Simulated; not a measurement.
# AlGaH (quartet): inputs that go wrong at a displaced geometry (v2)

2 inputs are run for AlGaH (quartet) as typed; the log has to tell whether the result can be used and what must change.

The runs use an electronic-structure code, Gaussian basis; the settings change from run to run.

22 further runs of the same task are left out: 4 for a known fault of the program, 10 that didn't finish, 8 set aside as unsound or not needed. Runs told in other sessions of the task aren't counted.

## Step 1: The geometry

The geometry is a PBE0/def2-TZVP stationary point (not a proven minimum) with its atoms shifted at random (size 0.100 Å). No spin-orbit coupling is included. The filled d shell of Ga may be among the frozen orbitals whatever the setting's name suggests.

3 atoms, charge 0, spin multiplicity 4.

Atoms are counted from 1 here; the program's logs count them from 0.

Bond lengths: Al1–Ga2 2.338 Å, Al1–H3 1.588 Å. Angles: Ga2–Al1–H3 172.7°.

## Step 2: Input 1

Input file in.yaml:

```yaml
crystal:
  periodic: [false, false, false]
  atoms:
    - {symbol: Al, position_ang: [0.084376, 0.005225, 0.248898]}
    - {symbol: Ga, position_ang: [-0.080498, 0.013599, -2.083109]}
    - {symbol: H, position_ang: [-0.003878, -0.018825, 1.834211]}
basis:
  gaussian: {orbitals: STO-3G}
magnetization: {spin_polarized: false, initial_magnetization: 3}
correlation: {method: fic_mrcisd_q, electrons: valence, active_space: {window: {electrons: 5, orbitals: 5}, places: [1, 2]}}
scf: {lower_state_search: off}
```

The run is started by

```bash
$ dft run in.yaml --threads 1 --pin off --events-out ev --progress --plain --max-ram 2393MiB
```

The log of the run:

```text
Error: invalid value for `correlation.active_space`: name one of window, places and ras
```

Run time: 0.03 s. Hardware: 1 thread of Arm Neoverse V1, shared host.

**Diagnosis.** The run was refused. The active space is defined twice. Cure: keep one definition.

## Step 3: Input 2

Input file in.yaml:

```yaml
crystal:
  periodic: [false, false, false]
  atoms:
    - {symbol: Al, position_ang: [0.084376, 0.005225, 0.248898]}
    - {symbol: Ga, position_ang: [-0.080498, 0.013599, -2.083109]}
    - {symbol: H, position_ang: [-0.003878, -0.018825, 1.834211]}
basis:
  gaussian: {orbitals: 6-31G}
magnetization: {spin_polarized: false, initial_magnetization: 3}
correlation: {method: sc_nevpt2, electrons: valence}
scf: {lower_state_search: off}
```

The command is unchanged.

The log of the run:

```text
Error: this correlation method needs an active space: name one as the reference
```

Wall time 0.03 s (1 thread of Arm Neoverse V1, shared host).

Diagnosis: The run was refused. This method needs an active space and has none. To mend it, add an active_space block.

## Step 4: How the runs ended

| input | level | ended | cause | time |
| --- | --- | --- | --- | --- |
| 1 | MRCISD+Q(5,5)/STO-3G | refused | the active space is defined twice | 0.03 s |
| 2 | 'sc_nevpt2'/6-31G | refused | this method needs an active space and has none | 0.03 s |

2 refused.
